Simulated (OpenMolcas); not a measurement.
**C2H5BClF (SMILES BC(F)CCl): levels of theory compared**

Wanted: a comparison of 6 runs (BHLYP/def2-SVP, M06-L/def2-SVP, PBE/def2-SVP, SVWN5/def2-SVP, TPSS/def2-SVP, MP2/def2-SVP) of C2H5BClF. 

Program for the calculation: OpenMolcas 26.06.

1 further run of the same task is left out (set aside as unsound or not needed).

## 1. Starting point

C2H5BClF has 10 atoms, charge 0, and is taken as a singlet. SMILES: `BC(F)CCl`. One bond was lengthened or shortened from a relaxed shape.

Bond lengths: B1–C2 1.558 Å, C2–F3 1.386 Å, C2–C4 1.509 Å, C4–Cl5 1.782 Å, B1–H6 1.192 Å, B1–H7 1.195 Å, C2–H8 1.276 Å, C4–H9 1.090 Å, C4–H10 1.089 Å. Some angles: B1–C2–F3 113.9°, B1–C2–C4 115.3°, F3–C2–C4 109.7°, C2–C4–Cl5 112.6°, B1–C2–H8 102.6°, F3–C2–H8 107.0°, C4–C2–H8 107.5°, C2–B1–H6 120.8°, C2–B1–H7 118.2°, C2–C4–H9 110.7°.

## 2. The energy at BHLYP/def2-SVP (run 1)

Contents of struct.xyz:

```xyz
10

B     -1.391646    -0.629284    -0.162451
C      0.096454    -0.414384     0.245249
F      0.437854    -0.997884     1.454749
C      0.572854     1.017316     0.218749
Cl     2.346254     1.150216     0.325049
H     -2.092746    -1.368384     0.455649
H     -1.789846    -0.089884    -1.151851
H      0.728500    -1.046200    -0.665100
H      0.166054     1.574216     1.062449
H      0.267354     1.495216    -0.710951
```

Contents of test.inp:

```
* C2H5BClF Kohn-Sham DFT

&GATEWAY
 BasLib=$CurrDir
 Coord=struct.xyz
 Basis=def2-SVP
 Group=NoSym

&SEWARD
 GridInput
 Grid=UltraFine
 End of Grid

&SCF
 KSDFT=HYB_GGA_XC_BHANDHLYP
 Thresholds=1e-10 1e-07 1e-07 1e-05
 PrOrbitals=1
```

The basis set def2-SVP is read from a file made from the Basis Set Exchange's data (not shown).

The run is started by

```console
$ export MOLCAS_MEM=1860
$ pymolcas test.inp > test.log
```

What it wrote:

```text
--- Start Module: gateway ---
[...]
--- Stop Module: gateway /rc=_RC_ALL_IS_WELL_ ---
--- Start Module: seward ---
[...]
      Basis functions           99
--- Stop Module: seward /rc=_RC_ALL_IS_WELL_ ---
[...]
--- Start Module: scf ---
[...]
       Convergence after  15 Iterations
[...]
::    Total KS-DFT energy                            -663.6621952491
[...]
      Total spin, S                                     0.0000000000
[...]
      Total electronic charge=   48.000000
      Total            charge=   -0.000000
[...]
      Dipole Moment (debye):
      Origin of the operator (angstrom)=    0.8545    0.2355    0.4442
                   X= -1.9779E+00               Y=  6.9157E-01               Z= -1.5424E+00           Total=  2.6018E+00
      Quadrupole Moment (debye*angstrom):
[...]
--- Stop Module: scf /rc=_RC_ALL_IS_WELL_ ---
[...]
```

It took 25 s on 1 thread of Intel Xeon 6975P-C (Granite Rapids), shared host; peak memory 0.55 GiB.

## 3. The energy at M06-L/def2-SVP (run 2)

struct.xyz is that of step 2.

Contents of test.input:

```
* C2H5BClF Kohn-Sham DFT

&gateway
 baslib=$CurrDir
 coord=struct.xyz
 basis=def2-SVP
 group=NoSym

&seward
 gridinput
 Grid=UltraFine
 End of Grid

&scf
 ksdft=M06L
 thresholds=1e-10 1e-07 1e-07 1e-05
 prorbitals=1 2
```

The basis set def2-SVP is read from a file made from the Basis Set Exchange's data (not shown).

The run is started by

```console
$ export MOLCAS_MEM=1860
$ pymolcas test.input > test.log
```

What it wrote:

```text
--- Start Module: gateway ---
[...]
--- Stop Module: gateway /rc=_RC_ALL_IS_WELL_ ---
--- Start Module: seward ---
[...]
      Basis functions           99
--- Stop Module: seward /rc=_RC_ALL_IS_WELL_ ---
[...]
--- Start Module: scf ---
[...]
       Convergence after  14 Iterations
[...]
::    Total KS-DFT energy                            -663.7428415049
[...]
      Total spin, S                                     0.0000000000
[...]
      Total electronic charge=   48.000000
      Total            charge=   -0.000000
[...]
      Dipole Moment (debye):
      Origin of the operator (angstrom)=    0.8545    0.2355    0.4442
                   X= -1.9006E+00               Y=  5.8340E-01               Z= -1.4037E+00           Total=  2.4337E+00
      Quadrupole Moment (debye*angstrom):
[...]
--- Stop Module: scf /rc=_RC_ALL_IS_WELL_ ---
[...]
```

Wall time 33 s (1 thread of Intel Xeon 6975P-C (Granite Rapids), shared host); peak memory 0.55 GiB.

Runs 3 to 5 aren't shown in full; the table further down has their settings and results.

## 4. A single-point energy at MP2/def2-SVP (run 6)

Contents of job.inp:

```
* C2H5BClF MP2

&GATEWAY
 BasLib
 $CurrDir
 BasisSet
 B.def2-SVP....
 B1 -1.391646 -0.629284 -0.162451 angstrom
 End of Basis
 BasisSet
 C.def2-SVP....
 C2 0.096454 -0.414384 0.245249 angstrom
 C4 0.572854 1.017316 0.218749 angstrom
 End of Basis
 BasisSet
 F.def2-SVP....
 F3 0.437854 -0.997884 1.454749 angstrom
 End of Basis
 BasisSet
 Cl.def2-SVP....
 Cl5 2.346254 1.150216 0.325049 angstrom
 End of Basis
 BasisSet
 H.def2-SVP....
 H6 -2.092746 -1.368384 0.455649 angstrom
 H7 -1.789846 -0.089884 -1.151851 angstrom
 H8 0.728500 -1.046200 -0.665100 angstrom
 H9 0.166054 1.574216 1.062449 angstrom
 H10 0.267354 1.495216 -0.710951 angstrom
 End of Basis

&SEWARD

&SCF
 Thresholds
 1e-10 1e-07 1e-07 1e-05
 PrOrbitals
 1 1

&MBPT2
 Frozen
 9
```

The basis set def2-SVP is read from a file made from the Basis Set Exchange's data (not shown).

The run is started by

```console
$ export MOLCAS_MEM=1860
$ pymolcas job.inp > job.log
```

What it wrote:

```text
--- Start Module: gateway ---
[...]
--- Stop Module: gateway /rc=_RC_ALL_IS_WELL_ ---
[...]
      Basis functions           99
[...]
--- Start Module: scf ---
[...]
       Convergence after  14 Iterations
[...]
::    Total SCF energy                               -661.9192311740
[...]
      Total spin, S                                     0.0000000000
[...]
      Total electronic charge=   48.000000
      Total            charge=   -0.000000
[...]
      Dipole Moment (debye):
      Origin of the operator (angstrom)=    0.8545    0.2355    0.4442
                   X= -2.2994E+00               Y=  7.5327E-01               Z= -1.7137E+00           Total=  2.9650E+00
      Quadrupole Moment (debye*angstrom):
[...]
--- Stop Module: scf /rc=_RC_ALL_IS_WELL_ ---
[...]
--- Start Module: mbpt2 ---
[...]
WARNING!
Default frozen orbitals as non valence orbitals is overwritten by user input.
Default values:   9
[...]
       Reference weight ( Cref**2 )         =        0.82645
::    Total MBPT2 energy                             -662.5962822141
[...]
      Total MBPT2 calculations                           0.34      0.38
--- Stop Module: mbpt2 /rc=_RC_ALL_IS_WELL_ ---
[...]
```

It took 7.8 s on 1 thread of Intel Xeon 6975P-C (Granite Rapids), shared host; peak memory 0.55 GiB.

## 5. All runs side by side

| run | level | integration grid | frozen core orbitals | energy (Eh) | dipole moment (D) of the reference | HOMO energy (eV) | LUMO energy (eV) | wall time |
| --- | --- | --- | --- | --- | --- | --- | --- | --- |
| 1 | BHLYP/def2-SVP | UltraFine | – | -663.662195 | 2.60 | -9.65 | -0.98 | 25 s |
| 2 | M06-L/def2-SVP | UltraFine | – | -663.742842 | 2.43 | -7.25 | -2.46 | 33 s |
| 3 | PBE/def2-SVP | UltraFine | – | -663.323798 | 2.11 | -6.84 | -3.04 | 29 s |
| 4 | SVWN5/def2-SVP | UltraFine | – | -660.613338 | 2.11 | -6.93 | -3.31 | 20 s |
| 5 | TPSS/def2-SVP | UltraFine | – | -663.818857 | 2.29 | -7.00 | -2.82 | 39 s |
| 6 | MP2/def2-SVP | – | 9 | -662.596282 | 2.97 | -11.81 | 1.59 | 7.8 s |

## 6. Outcome

| quantity | value |
| --- | --- |
| run 6: total energy | -662.59628 Eh |
| run 6: dipole moment (mean-field density) | 2.97 D |
| run 6: HOMO energy (Hartree–Fock orbitals) | -11.81 eV |
| run 6: LUMO energy (Hartree–Fock orbitals) | 1.59 eV |
| run 6: HOMO–LUMO gap (Hartree–Fock orbitals) | 13.41 eV |
| run 6: correlation energy (9 core orbitals frozen) | -677.1 mEh |

**Reading.** Over runs 1, 2, 3, 4, 5 the dipole moment (its size) runs from 2.11 D (PBE/def2-SVP) to 2.60 D (BHLYP/def2-SVP). Over runs 1, 2, 3, 4, 5 the HOMO–LUMO gap runs from 3.62 eV (SVWN5/def2-SVP) to 8.67 eV (BHLYP/def2-SVP). Totals of different functionals can't be ranked against each other. All runs together took 2.6 min, the longest 39 s.
